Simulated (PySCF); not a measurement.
# methyldichloroborane (CH₃BCl₂): spin-spin couplings and electronic excitations at several levels of theory, part 2 of 2

PySCF 2.14.0. Atoms count from 0. The steps go on from the part before.

## 9. TDDFT and polarisability: PBE0/def2-SVPD

The job: settings as JSON, then the geometry in Å.

```
{"job": {"kind": "uv", "xc": "PBE0", "basis": "def2-SVPD", "ip": true}, "charge": 0, "multiplicity": 1}
C     -0.505217    -0.170785     0.123826
B      1.047260    -0.141683     0.004131
Cl     1.946141     1.359574    -0.105797
Cl     1.964726    -1.639602    -0.033728
H     -0.959194     0.827726     0.157184
H     -0.799266    -0.734375     1.024780
H     -0.926612    -0.729076    -0.729316
```

Method: TDDFT PBE0/def2-SVPD, vertical, gas phase, core orbitals frozen in the response.

The program printed:

```text
coarse grid: 7280 points
cycle   1  E = -984.4234735259  dE =  2.711e-01  |g| = 3.179e-01  |ddm| = 3.162e+00
cycle   2  E = -984.4221138947  dE =  1.360e-03  |g| = 3.361e-01  |ddm| = 7.803e-01
cycle   3  E = -984.4511887781  dE = -2.907e-02  |g| = 3.476e-02  |ddm| = 4.086e-01
cycle   4  E = -984.4514863256  dE = -2.975e-04  |g| = 1.484e-02  |ddm| = 5.536e-02
cycle   5  E = -984.4515475043  dE = -6.118e-05  |g| = 3.900e-03  |ddm| = 2.207e-02
cycle   6  E = -984.4515517391  dE = -4.235e-06  |g| = 2.874e-04  |ddm| = 5.270e-03
final grid: 62024 points
cycle   7  E = -984.5510650352  dE = -1.214e-05  |g| = 4.719e-03  |ddm| = 4.370e-02
cycle   8  E = -984.5510632187  dE =  1.817e-06  |g| = 5.412e-03  |ddm| = 1.087e-02
cycle   9  E = -984.5510709366  dE = -7.718e-06  |g| = 4.848e-04  |ddm| = 5.728e-03
cycle  10  E = -984.5510709995  dE = -6.287e-08  |g| = 9.229e-05  |ddm| = 7.204e-04
cycle  11  E = -984.5510710018  dE = -2.318e-09  |g| = 2.702e-05  |ddm| = 1.710e-04
cycle  12  E = -984.5510710020  dE = -2.249e-10  |g| = 4.377e-06  |ddm| = 4.235e-05
converged SCF energy = -984.5510710020

Static polarisability (au): isotropic 54.398, principal 42.299 57.188 63.707

Singlet excitations
state   eV       nm        f      main configurations
  1   5.9904    207.0   0.00002   H->L 1.00
  2   6.1220    202.5   0.00045   H-1->L 0.99
  3   7.0928    174.8   0.13815   H-2->L 0.95
  4   7.9259    156.4   0.09152   H-3->L 0.93
  5   8.0357    154.3   0.04090   H->L+1 0.98
  6   8.0714    153.6   0.00131   H-4->L 0.98
  7   8.2493    150.3   0.14455   H-1->L+1 0.95
  8   8.5271    145.4   0.00000   H-2->L+1 0.97
  9   8.5419    145.1   0.00135   H-5->L 0.97
 10   9.2807    133.6   0.01579   H->L+2 0.50, H->L+5 0.23, H-1->L+3 0.18

Triplet excitations (Tamm-Dancoff, eV): 5.7399 5.8180 6.1102 6.7817
Vertical ionisation energy (delta-SCF) = 11.3367 eV
Vertical electron affinity (delta-SCF) = -0.4861 eV
```

It took 60 s on 1 thread of Arm Neoverse N1, shared host; peak memory 0.53 GiB.

Key values: HOMO -9.04 eV, LUMO -1.37 eV; lowest singlet 5.99 eV.

## 10. Excited states and response: BHandHLYP/def2-SVPD

The job, as its differences from that of step 9:

```diff
@@ -1,2 +1,2 @@
-{"job": {"kind": "uv", "xc": "PBE0", "basis": "def2-SVPD", "ip": true}, "charge": 0, "multiplicity": 1}
+{"job": {"kind": "uv", "xc": "BHandHLYP", "basis": "def2-SVPD", "ip": true}, "charge": 0, "multiplicity": 1}
 C     -0.505217    -0.170785     0.123826
```

With the program's defaults for keys left out, this is: TDDFT BHandHLYP/def2-SVPD, vertical, gas phase, core orbitals frozen in the response.

The program printed:

```text
coarse grid: 7280 points
cycle   1  E = -984.7976478110  dE =  3.517e-01  |g| = 3.260e-01  |ddm| = 3.056e+00
cycle   2  E = -984.8104072754  dE = -1.276e-02  |g| = 2.779e-01  |ddm| = 8.012e-01
cycle   3  E = -984.8309583839  dE = -2.055e-02  |g| = 3.328e-02  |ddm| = 4.014e-01
cycle   4  E = -984.8312619779  dE = -3.036e-04  |g| = 1.551e-02  |ddm| = 5.684e-02
cycle   5  E = -984.8313313128  dE = -6.933e-05  |g| = 2.187e-03  |ddm| = 2.241e-02
cycle   6  E = -984.8313327896  dE = -1.477e-06  |g| = 6.187e-04  |ddm| = 3.392e-03
final grid: 62024 points
cycle   7  E = -984.8981391488  dE = -8.348e-06  |g| = 2.584e-03  |ddm| = 3.386e-02
cycle   8  E = -984.8981397623  dE = -6.134e-07  |g| = 2.037e-03  |ddm| = 6.479e-03
cycle   9  E = -984.8981408159  dE = -1.054e-06  |g| = 1.603e-04  |ddm| = 2.450e-03
cycle  10  E = -984.8981408228  dE = -6.876e-09  |g| = 5.679e-05  |ddm| = 2.721e-04
cycle  11  E = -984.8981408237  dE = -9.427e-10  |g| = 1.539e-05  |ddm| = 1.006e-04
converged SCF energy = -984.8981408237

Static polarisability (au): isotropic 52.665, principal 41.644 54.982 61.368

Singlet excitations
state   eV       nm        f      main configurations
  1   6.6012    187.8   0.00019   H->L 0.78, H-1->L 0.21
  2   6.6411    186.7   0.00034   H-1->L 0.77, H->L 0.21
  3   7.6276    162.5   0.14334   H-2->L 0.95
  4   8.4908    146.0   0.04609   H->L+1 0.92
  5   8.5163    145.6   0.06631   H-3->L 0.89
  6   8.7139    142.3   0.00125   H-4->L 0.95
  7   8.7345    141.9   0.18426   H-1->L+1 0.87
  8   8.9355    138.8   0.00000   H-2->L+1 0.93
  9   9.0878    136.4   0.00092   H-5->L 0.96
 10   9.6296    128.8   0.00767   H->L+5 0.34, H->L+2 0.21, H-1->L+3 0.16

Triplet excitations (Tamm-Dancoff, eV): 6.2477 6.4437 6.6567 7.4087
Vertical ionisation energy (delta-SCF) = 11.5434 eV
```

It took 49 s on 1 thread of Arm Neoverse N1, shared host; peak memory 0.53 GiB.

In short: HOMO -10.29 eV, LUMO -0.25 eV; lowest singlet 6.60 eV.

## 11. TDDFT and polarisability: CAM-B3LYP/def2-SVPD

The job, as its differences from that of step 10:

```diff
@@ -1,2 +1,2 @@
-{"job": {"kind": "uv", "xc": "BHandHLYP", "basis": "def2-SVPD", "ip": true}, "charge": 0, "multiplicity": 1}
+{"job": {"kind": "uv", "xc": "CAM-B3LYP", "basis": "def2-SVPD", "ip": true}, "charge": 0, "multiplicity": 1}
 C     -0.505217    -0.170785     0.123826
```

With the program's defaults for keys left out, this is: TDDFT CAM-B3LYP/def2-SVPD, vertical, gas phase, core orbitals frozen in the response.

The program printed:

```text
coarse grid: 7280 points
cycle   1  E = -984.7748921401  dE =  3.471e-01  |g| = 3.478e-01  |ddm| = 3.089e+00
cycle   2  E = -984.7849664545  dE = -1.007e-02  |g| = 3.261e-01  |ddm| = 8.655e-01
cycle   3  E = -984.8125863958  dE = -2.762e-02  |g| = 2.903e-02  |ddm| = 4.450e-01
cycle   4  E = -984.8128092921  dE = -2.229e-04  |g| = 1.594e-02  |ddm| = 5.867e-02
cycle   5  E = -984.8128827328  dE = -7.344e-05  |g| = 2.458e-03  |ddm| = 2.377e-02
cycle   6  E = -984.8128846701  dE = -1.937e-06  |g| = 7.406e-04  |ddm| = 4.006e-03
final grid: 62024 points
cycle   7  E = -984.9182891329  dE = -1.383e-05  |g| = 3.335e-03  |ddm| = 3.610e-02
cycle   8  E = -984.9182898871  dE = -7.542e-07  |g| = 2.817e-03  |ddm| = 8.110e-03
cycle   9  E = -984.9182918420  dE = -1.955e-06  |g| = 2.240e-04  |ddm| = 3.390e-03
cycle  10  E = -984.9182918556  dE = -1.361e-08  |g| = 7.470e-05  |ddm| = 3.721e-04
cycle  11  E = -984.9182918573  dE = -1.663e-09  |g| = 2.207e-05  |ddm| = 1.334e-04
cycle  12  E = -984.9182918574  dE = -1.389e-10  |g| = 3.853e-06  |ddm| = 3.218e-05
converged SCF energy = -984.9182918574

Static polarisability (au): isotropic 54.066, principal 42.459 56.600 63.141

Singlet excitations
state   eV       nm        f      main configurations
  1   6.1859    200.4   0.00003   H->L 0.98
  2   6.2845    197.3   0.00043   H-1->L 0.98
  3   7.2513    171.0   0.14253   H-2->L 0.95
  4   8.1422    152.3   0.07842   H-3->L 0.91
  5   8.1711    151.7   0.04556   H->L+1 0.92
  6   8.3022    149.3   0.00134   H-4->L 0.97
  7   8.4070    147.5   0.17214   H-1->L+1 0.88
  8   8.6439    143.4   0.00001   H-2->L+1 0.93
  9   8.7307    142.0   0.00110   H-5->L 0.97
 10   9.3334    132.8   0.00760   H->L+5 0.34, H->L+2 0.21, H-1->L+3 0.17

Triplet excitations (Tamm-Dancoff, eV): 5.9326 6.0295 6.3048 7.0720
Vertical ionisation energy (delta-SCF) = 11.5467 eV
Vertical electron affinity (delta-SCF) = -0.5216 eV
```

It took 74 s on 1 thread of Arm Neoverse N1, shared host; peak memory 0.54 GiB.

This run: HOMO -10.40 eV, LUMO -0.20 eV; lowest singlet 6.19 eV.

## 12. Run by run: spin-spin couplings

Couplings (Hz), each a mean over the pairs like the one named, with basis size and wall time:

```
            run  C0–H4  C0–B1  H4–H5  B1–H4  functions   time
B3LYP/def2-TZVP  121.3   74.9  -13.5   -5.7        154   23 s
  B3LYP/cc-pVTZ  113.3   71.6  -13.0   -4.5        170   26 s
   B3LYP/6-31G*  139.3   84.2  -17.0   -3.5         70  9.2 s
```

## 13. Side by side: electronic excitations

Excitations and ground-state properties, with basis size and wall time:

```
                run  lowest singlet (eV)  brightest (eV)      f  gap (eV)  α (Å³)  μ (D)  functions  time
       HF/def2-SVPD                 7.53            9.72  0.234     13.94    7.44   1.64        118  12 s
      LDA/def2-SVPD                 5.26            7.51  0.128      5.18    8.52   1.47        118  74 s
      PBE/def2-SVPD                 5.36            7.44  0.166      5.29    8.44   1.43        118  85 s
    B3LYP/def2-SVPD                 5.87            7.98  0.164      7.19    8.16   1.46        118  57 s
     PBE0/def2-SVPD                 5.99            8.25  0.145      7.66    8.06   1.51        118  60 s
BHandHLYP/def2-SVPD                 6.60            8.73  0.184     10.05    7.80   1.54        118  49 s
CAM-B3LYP/def2-SVPD                 6.19            8.41  0.172     10.20    8.01   1.51        118  74 s
```

## 14. What came out

The summary covers parts 1 to 2.

| quantity | value |
| --- | --- |
| largest coupling of the table (B3LYP/def2-TZVP) | ¹J(C,H) C0–H4, 121.3 Hz |
| lowest singlet (HF/def2-SVPD) | 7.53 eV (165 nm), f = 0.001 |
| brightest single state of those computed | state 6, 9.72 eV, f = 0.234 |
| lowest triplet | 6.96 eV |
| vertical ionisation energy (ΔSCF) | 11.27 eV |
| range of J(C0,H4), mean over like pairs | 113.3 to 139.3 Hz |
| range of the lowest singlet | 5.26 to 7.53 eV |

**Reading.** Single values in the summary come from the first run of each kind that ended normally (B3LYP/def2-TZVP; HF/def2-SVPD), which need not be the best level. In the run at B3LYP/def2-TZVP, the largest coupling of the table is C0–H4 (mean over like pairs), 121.3 Hz, of which the Fermi-contact term gives 119.0 Hz. The lowest singlet, at 7.53 eV, is HOMO−1→LUMO+1 0.88 and is dark; of the 10 states computed, the strongest absorption comes from state 6 at 9.72 eV. The lowest triplet lies 0.57 eV below the lowest singlet (triplets in Tamm-Dancoff, singlets in full TDDFT). The orbital energy would give 12.34 eV for ionisation, ΔSCF gives 11.27 eV. The coupling C0–H4, as a mean over pairs of its kind, runs from 113.3 Hz (B3LYP/cc-pVTZ) to 139.3 Hz (B3LYP/6-31G*). The lowest singlet runs from 5.26 eV (LDA/def2-SVPD) to 7.53 eV (HF/def2-SVPD), while the orbital gap spans 5.18 to 13.94 eV: the excitation energy moves far less from run to run than the orbital gap does. The lowest state need not be the same one in every run. The runs solved for a few states only, so the brightest column depends on that window. Couplings from bases without tight functions are rough.
